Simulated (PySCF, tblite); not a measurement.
**C₅H₁₃AlS₂Si: geometry, infrared bands and NMR shifts**

Aim: predict the infrared bands and NMR shifts of C₅H₁₃AlS₂Si (`[SiH3]CCC[C@H]1C[S][AlH][S]1`).

Computed with tblite 0.8.0 and PySCF 2.14.0, with density-fitted response routines of our own, on a single molecule in the gas phase. Atoms are numbered from 0 throughout.

## Step 1: The starting structure

22 atoms, charge 0, multiplicity 1; geometry from: force field or distance geometry start.

Bonds of the start (Å): Si0–C1 1.90, C1–C2 1.51, C2–C3 1.55, C3–C4 1.51, C4–C5 1.48, C5–S6 1.82, S6–Al7 2.29, Al7–S8 2.29, S8–C4 1.82, Si0–H9 1.47, Si0–H10 1.47, Si0–H11 1.44, C1–H12 1.10, C1–H13 1.09, C2–H14 1.12, C2–H15 1.09, C3–H16 1.09, C3–H17 1.11, C4–H18 1.11, C5–H19 1.09, C5–H20 1.13, Al7–H21 1.60.

## Step 2: Optimising the geometry with GFN2-xTB

Job settings and geometry (Å):

```
{"job": {"kind": "relax", "xc": "GFN2-xTB", "basis": "xTB"}, "charge": 0, "multiplicity": 1}
Si     3.363100     0.105500     1.012200
C      2.012800     0.230100    -0.318800
C      0.769300    -0.378100     0.281800
C     -0.320000    -0.267400    -0.810100
C     -1.629800    -0.847100    -0.323000
C     -2.209500    -0.184000     0.863700
S     -2.465400     1.585000     0.532700
Al    -3.526900     1.286500    -1.479200
S     -2.876100    -0.902800    -1.653900
H      3.222600    -1.233300     1.606800
H      3.141900     1.123200     2.052300
H      4.676400     0.270000     0.445200
H      2.374200    -0.358000    -1.174200
H      1.895200     1.257700    -0.647000
H      0.447800     0.287700     1.119500
H      0.908500    -1.402500     0.642700
H     -0.403800     0.750700    -1.199800
H      0.047400    -0.923800    -1.632600
H     -1.438000    -1.908000    -0.058200
H     -3.117900    -0.642300     1.266800
H     -1.443100    -0.236700     1.688100
H     -3.439200     2.407000    -2.616800
```

Command:

```bash
$ OMP_NUM_THREADS=1 python probes_run.py task.json out
```

One launch serves the whole session: the jobs run in the order shown.

What it wrote:

```text
step      E/eV     max force
  0    -725.34807    1.979
  1    -725.57639    1.532
  2    -725.72380    1.180
  3    -725.86236    0.921
  4    -725.94070    0.644
  5    -725.99377    0.518
  6    -726.03724    0.447
  7    -726.07030    0.356
  8    -726.08597    0.208
  9    -726.09274    0.149
 10    -726.09769    0.138
 11    -726.10215    0.188
 12    -726.10600    0.159
 13    -726.10890    0.124
 14    -726.11135    0.131
 15    -726.11356    0.117
 16    -726.11522    0.099
 17    -726.11630    0.057
 18    -726.11712    0.065
 19    -726.11793    0.072
 20    -726.11876    0.071
 21    -726.11955    0.066
 22    -726.12040    0.080
 23    -726.12142    0.084
 24    -726.12254    0.114
 25    -726.12354    0.090
 26    -726.12429    0.070
 27    -726.12497    0.066
 28    -726.12579    0.077
 29    -726.12671    0.085
 30    -726.12751    0.070
 31    -726.12810    0.070
 32    -726.12865    0.073
 33    -726.12934    0.076
 34    -726.13018    0.083
 35    -726.13105    0.087
 36    -726.13180    0.057
 37    -726.13244    0.077
 38    -726.13303    0.069
 39    -726.13354    0.049
 40    -726.13393    0.044
 41    -726.13423    0.049
 42    -726.13451    0.048
 43    -726.13483    0.044
 44    -726.13515    0.042
 45    -726.13540    0.040
 46    -726.13556    0.028
 47    -726.13566    0.025
 48    -726.13575    0.022
 49    -726.13583    0.023
 50    -726.13590    0.021
 51    -726.13597    0.025
 52    -726.13604    0.022
 53    -726.13609    0.017
 54    -726.13612    0.013
 55    -726.13615    0.014
 56    -726.13619    0.016
 57    -726.13624    0.025
 58    -726.13630    0.025
 59    -726.13634    0.014
 60    -726.13637    0.013
 61    -726.13639    0.011
 62    -726.13641    0.014
 63    -726.13644    0.014
 64    -726.13647    0.013
 65    -726.13650    0.012
 66    -726.13653    0.013
 67    -726.13655    0.011
 68    -726.13658    0.009
```

Step by step: (not every step is listed)

| step | energy from step 0 (eV) | largest force (eV/Å) |
| --- | --- | --- |
| 0 | 0.0000 | 1.9788 |
| 1 | -0.2283 | 1.5324 |
| 2 | -0.3757 | 1.1802 |
| 3 | -0.5143 | 0.9213 |
| 4 | -0.5926 | 0.6437 |
| 5 | -0.6457 | 0.5178 |
| 6 | -0.6892 | 0.4468 |
| 7 | -0.7222 | 0.3563 |
| 8 | -0.7379 | 0.2079 |
| 13 | -0.7608 | 0.1240 |
| 18 | -0.7690 | 0.0646 |
| 23 | -0.7733 | 0.0844 |
| 28 | -0.7777 | 0.0773 |
| 33 | -0.7813 | 0.0759 |
| 38 | -0.7850 | 0.0693 |
| 43 | -0.7868 | 0.0435 |
| 48 | -0.7877 | 0.0217 |
| 53 | -0.7880 | 0.0170 |
| 58 | -0.7882 | 0.0250 |
| 63 | -0.7884 | 0.0141 |
| 64 | -0.7884 | 0.0126 |
| 65 | -0.7884 | 0.0117 |
| 66 | -0.7885 | 0.0134 |
| 67 | -0.7885 | 0.0112 |
| 68 | -0.7885 | 0.0095 |

Close pairs (by a distance rule), those that changed most:

| bond | before (Å) | after (Å) | change (Å) |
| --- | --- | --- | --- |
| S6–Al7 | 2.294 | 2.201 | -0.093 |
| Al7–S8 | 2.291 | 2.201 | -0.090 |
| Al7–H21 | 1.599 | 1.513 | -0.086 |
| C4–C5 | 1.478 | 1.528 | +0.050 |
| C5–H20 | 1.127 | 1.090 | -0.037 |
| C4–S8 | 1.824 | 1.860 | +0.036 |
| C5–S6 | 1.818 | 1.850 | +0.032 |
| C2–H14 | 1.117 | 1.091 | -0.026 |

The final coordinates are the input of the step that follows.

## Step 3: Vibrational analysis with GFN2-xTB

Job settings and geometry (Å):

```
{"job": {"kind": "ir", "xc": "GFN2-xTB", "basis": "xTB"}, "charge": 0, "multiplicity": 1}
Si     3.490450     0.106856     1.022976
C      2.100049     0.109112    -0.277826
C      0.751037    -0.327006     0.285293
C     -0.339201    -0.273868    -0.784742
C     -1.678425    -0.851275    -0.345550
C     -2.305281    -0.152238     0.860035
S     -2.681666     1.643450     0.624851
Al    -3.154501     1.287326    -1.495161
S     -2.843790    -0.870694    -1.795586
H      3.588935    -1.227585     1.618295
H      3.174576     1.086315     2.063642
H      4.749772     0.456292     0.365726
H      2.368436    -0.547644    -1.107810
H      1.997639     1.110924    -0.700440
H      0.482818     0.326529     1.116819
H      0.825428    -1.347451     0.668517
H     -0.493573     0.775469    -1.094490
H     -0.004459    -0.824672    -1.666986
H     -1.554597    -1.906415    -0.083993
H     -3.236596    -0.649442     1.133107
H     -1.625137    -0.203251     1.709900
H     -3.622323     2.298653    -2.518211
```

What it wrote:

```text
mode    cm-1     km/mol
  1      31.2      0.27
  2      50.5      1.97
  3      61.6      1.53
  4      89.9      1.04
  5     109.4      2.60
  6     124.8      0.14
  7     182.2      2.27
  8     199.8      0.13
  9     237.1     10.02
 10     281.6      0.38
 11     327.1    107.11
 12     355.1     10.26
 13     378.0     12.50
 14     441.6    206.06
 15     472.3     28.12
 16     482.4     23.45
 17     511.9     29.39
 18     545.6     55.10
 19     561.1    150.64
 20     635.4      5.81
 21     706.9      0.33
 22     736.6     14.21
 23     761.5     22.72
 24     781.0    183.00
 25     787.4    188.04
 26     794.8    463.61
 27     820.8     16.08
 28     869.2      6.44
 29     921.1      6.15
 30    1000.0     17.00
 31    1060.5      6.04
 32    1071.5      2.98
 33    1093.1      8.81
 34    1102.0      2.89
 35    1151.0      3.50
 36    1174.2     11.79
 37    1224.8     16.07
 38    1233.5     16.32
 39    1255.6      6.32
 40    1286.5      1.76
 41    1290.7      4.74
 42    1316.1      0.39
 43    1357.5      2.77
 44    1441.4      7.44
 45    1465.6      3.57
 46    1487.7      0.99
 47    1489.2      0.11
 48    1946.7    429.57
 49    2258.9    326.71
 50    2267.9    242.19
 51    2273.4    306.28
 52    2811.0     96.13
 53    2939.1      9.60
 54    2960.3      7.70
 55    2971.0     39.66
 56    2974.4     43.33
 57    2976.7      4.87
 58    2979.8     21.16
 59    2989.6     37.07
 60    2994.4     22.16
```

Which atoms move in the most intense modes:

| cm⁻¹ | km/mol | atoms |
| --- | --- | --- |
| 442 | 206.1 | H21 85 % |
| 781 | 183.0 | H11 52 %, H10 22 %, H9 12 % |
| 787 | 188.0 | H9 47 %, H10 38 %, H11 11 % |
| 795 | 463.6 | H9 23 %, H10 21 %, H11 21 %, Si0 20 % |
| 1947 | 429.6 | H21 96 % |
| 2259 | 326.7 | H9 93 % |
| 2268 | 242.2 | H10 93 % |
| 2273 | 306.3 | H11 96 % |

## Step 4: NMR shieldings: PBE0/pcSseg-1

The job, as its differences from that of step 3:

```diff
@@ -1,2 +1,2 @@
-{"job": {"kind": "ir", "xc": "GFN2-xTB", "basis": "xTB"}, "charge": 0, "multiplicity": 1}
+{"job": {"kind": "nmr", "xc": "PBE0", "basis": "pcSseg-1"}, "charge": 0, "multiplicity": 1}
 Si     3.490450     0.106856     1.022976
```

With the program's defaults for keys left out, this is: GIAO PBE0/pcSseg-1 NMR shielding, non-relativistic, gas phase.

What it wrote:

```text
coarse grid: 19992 points
cycle   1  E = -1525.7888918469  dE =  7.326e-01  |g| = 4.253e-01  |ddm| = 4.310e+00
cycle   2  E = -1525.7794509744  dE =  9.441e-03  |g| = 4.853e-01  |ddm| = 1.051e+00
cycle   3  E = -1525.8441012543  dE = -6.465e-02  |g| = 4.581e-02  |ddm| = 5.736e-01
cycle   4  E = -1525.8445209432  dE = -4.197e-04  |g| = 2.234e-02  |ddm| = 7.393e-02
cycle   5  E = -1525.8446354921  dE = -1.145e-04  |g| = 6.704e-03  |ddm| = 2.916e-02
cycle   6  E = -1525.8446464410  dE = -1.095e-05  |g| = 2.645e-03  |ddm| = 1.256e-02
cycle   7  E = -1525.8446483603  dE = -1.919e-06  |g| = 4.641e-04  |ddm| = 4.034e-03
final grid: 173184 points
cycle   8  E = -1525.9018161466  dE = -4.984e-05  |g| = 1.006e-02  |ddm| = 3.764e-02
cycle   9  E = -1525.9017886540  dE =  2.749e-05  |g| = 1.421e-02  |ddm| = 2.500e-02
cycle  10  E = -1525.9018414349  dE = -5.278e-05  |g| = 1.199e-03  |ddm| = 1.674e-02
cycle  11  E = -1525.9018418057  dE = -3.708e-07  |g| = 3.383e-04  |ddm| = 1.933e-03
cycle  12  E = -1525.9018418348  dE = -2.919e-08  |g| = 6.634e-05  |ddm| = 3.913e-04
cycle  13  E = -1525.9018418359  dE = -1.102e-09  |g| = 1.727e-05  |ddm| = 9.748e-05
cycle  14  E = -1525.9018418360  dE = -7.867e-11  |g| = 4.448e-06  |ddm| = 2.883e-05
converged SCF energy = -1525.9018418360

GIAO shielding tensors (ppm)
atom      isotropic    diamagn.    paramagn.     s11        s22        s33       span
  0 Si     419.724     878.715    -458.991    392.001    399.393    467.780     75.779
  1 C      174.800     250.232     -75.432    164.785    167.076    192.540     27.755
  2 C      157.325     251.730     -94.405    141.012    154.914    176.049     35.036
  3 C      134.871     250.446    -115.575     98.384    120.234    185.996     87.612
  4 C      133.368     249.207    -115.839    107.660    135.215    157.230     49.569
  5 C      144.965     251.403    -106.438    115.599    154.920    164.375     48.776
  6 S      634.130    1057.890    -423.760    520.448    637.578    744.365    223.917
  7 Al     298.076     796.242    -498.166    241.769    310.850    341.609     99.840
  8 S      504.894    1058.318    -553.424    353.925    485.227    675.530    321.605
  9 H       27.969      28.335      -0.366     24.422     26.474     33.011      8.589
 10 H       27.930      28.288      -0.357     24.190     26.775     32.826      8.636
 11 H       27.778      27.483       0.294     24.126     25.286     33.922      9.796
 12 H       31.079      31.427      -0.349     25.624     30.832     36.781     11.157
 13 H       31.142      31.919      -0.776     25.801     31.563     36.062     10.260
 14 H       30.494      35.057      -4.563     23.913     32.860     34.709     10.796
 15 H       30.773      34.895      -4.122     24.888     32.267     35.162     10.274
 16 H       30.155      35.103      -4.948     26.371     29.441     34.653      8.283
 17 H       29.906      34.172      -4.266     23.823     32.348     33.548      9.725
 18 H       28.179      32.782      -4.603     23.474     27.048     34.015     10.540
 19 H       28.552      30.956      -2.404     22.229     26.963     36.463     14.234
 20 H       28.325      32.647      -4.322     23.236     26.904     34.833     11.597
 21 H       26.474      27.919      -1.445     22.640     22.933     33.848     11.209
```

It took 2 min on 1 thread of Arm Neoverse N1, shared host; peak memory 1.1 GiB.

The references, computed at this level on geometries of the same kind, shield at (ppm): 1H TMS 31.72, 13C TMS 186.9, 29Si TMS 349.2, 33S CS2 504, 27Al AlH4- 490.0. Their shielding less the atom's gives the shift. The references are single molecules in the gas phase. Shifts against hydride references such as AlH4− lie on their own scale. Atoms listed in one row are averaged.

| atoms | environment | σ (ppm) | δ (ppm) |
| --- | --- | --- | --- |
| C4 | sp3 CH bonded to S | 133.4 | 53.6 |
| C3 | sp3 CH2 | 134.9 | 52.1 |
| C5 | sp3 CH2 bonded to S | 145.0 | 42.0 |
| C2 | sp3 CH2 | 157.3 | 29.6 |
| C1 | sp3 CH2 bonded to Si | 174.8 | 12.1 |
| H21 | hydrogen on an aluminium bonded to 2 S, in a 5-membered ring | 26.47 | 5.24 |
| H9, H10, H11 | hydrogen on a silicon bonded to C | 27.89 | 3.82 |
| H18 | hydrogen on an sp3 CH bonded to S | 28.18 | 3.54 |
| H20 | hydrogen on an sp3 CH2 bonded to S | 28.32 | 3.39 |
| H19 | hydrogen on an sp3 CH2 bonded to S | 28.55 | 3.16 |
| H17 | hydrogen on an sp3 CH2 | 29.91 | 1.81 |
| H16 | hydrogen on an sp3 CH2 | 30.15 | 1.56 |
| H14 | hydrogen on an sp3 CH2 | 30.49 | 1.22 |
| H15 | hydrogen on an sp3 CH2 | 30.77 | 0.94 |
| H12 | hydrogen on an sp3 CH2 bonded to Si | 31.08 | 0.64 |
| H13 | hydrogen on an sp3 CH2 bonded to Si | 31.14 | 0.57 |
| Si0 | silicon bonded to C, 3 H | 419.7 | -70.6 |
| S8 | sulfur bonded to C, Al, in a 5-membered ring | 505 | -1 |
| S6 | sulfur bonded to C, Al, in a 5-membered ring | 634 | -130 |
| Al7 | aluminium bonded to 2 S, H, in a 5-membered ring | 298.1 | 191.9 |

The run also stored atomic charges by several schemes (e):

| atoms | Mulliken | IAO | Hirshfeld | ESP fit |
| --- | --- | --- | --- | --- |
| Si0 | 0.51 | 0.60 | 0.32 | 0.35 |
| C1 | -0.51 | -0.53 | -0.15 | -0.28 |
| C2 | -0.25 | -0.25 | -0.07 | 0.24 |
| C3 | -0.14 | -0.24 | -0.08 | -0.21 |
| C4 | -0.42 | -0.17 | -0.02 | -0.25 |
| C5 | -0.25 | -0.33 | -0.07 | -0.28 |
| S6 | -0.32 | -0.24 | -0.15 | -0.33 |
| Al7 | 0.78 | 0.66 | 0.43 | 0.74 |
| S8 | -0.26 | -0.25 | -0.16 | -0.34 |

Mayer bond orders: Si0–C1 0.92, C1–C2 1.04, C2–C3 1.02, C3–C4 0.96, C4–C5 0.98, C5–S6 0.99, S6–Al7 0.96, Al7–S8 0.98, S8–C4 1.00.

Ring of atoms C4, C5, S6, Al7, S8: NICS(0) -8.6, NICS(1) -4.9, NICS(1)zz -5.0 ppm (means of both faces).

## Step 5: What came out

| quantity | value |
| --- | --- |
| strongest single infrared mode (GFN2-xTB) | 795 cm⁻¹, 464 km/mol |
| zero-point energy (GFN2-xTB) | 101.6 kcal/mol |
| 13C shifts against TMS (PBE0/pcSseg-1) | 53.6, 52.1, 42.0, 29.6, 12.1 ppm |
| 1H shifts against TMS (PBE0/pcSseg-1, means over atoms taken as alike) | 5.24, 3.82, 3.54, 3.39, 3.16, 1.81, 1.56, 1.22, 0.94, 0.64, 0.57 ppm |
| 29Si shifts against TMS (PBE0/pcSseg-1) | -70.6 ppm |
| 33S shifts against CS2 (PBE0/pcSseg-1) | -1, -130 ppm |
| 27Al shifts against AlH4- (PBE0/pcSseg-1) | 191.9 ppm |

**Reading.** Relaxing lowered the energy by 0.789 eV in 68 steps; the close pair that moved most is S6–Al7, from 2.294 to 2.201 Å. All 60 modes are real, so the xTB geometry is a minimum. The strongest single mode, at 795 cm⁻¹, has its largest shares on H9, H10, H11 and Si0 (the list is cut at 4 atoms). Unscaled tight-binding wavenumbers are off by several per cent, some by more. Its intensities can rank the bands wrongly. At PBE0/pcSseg-1: The widest tensor belongs to S8: span 322 ppm, with a paramagnetic part of -553 ppm.
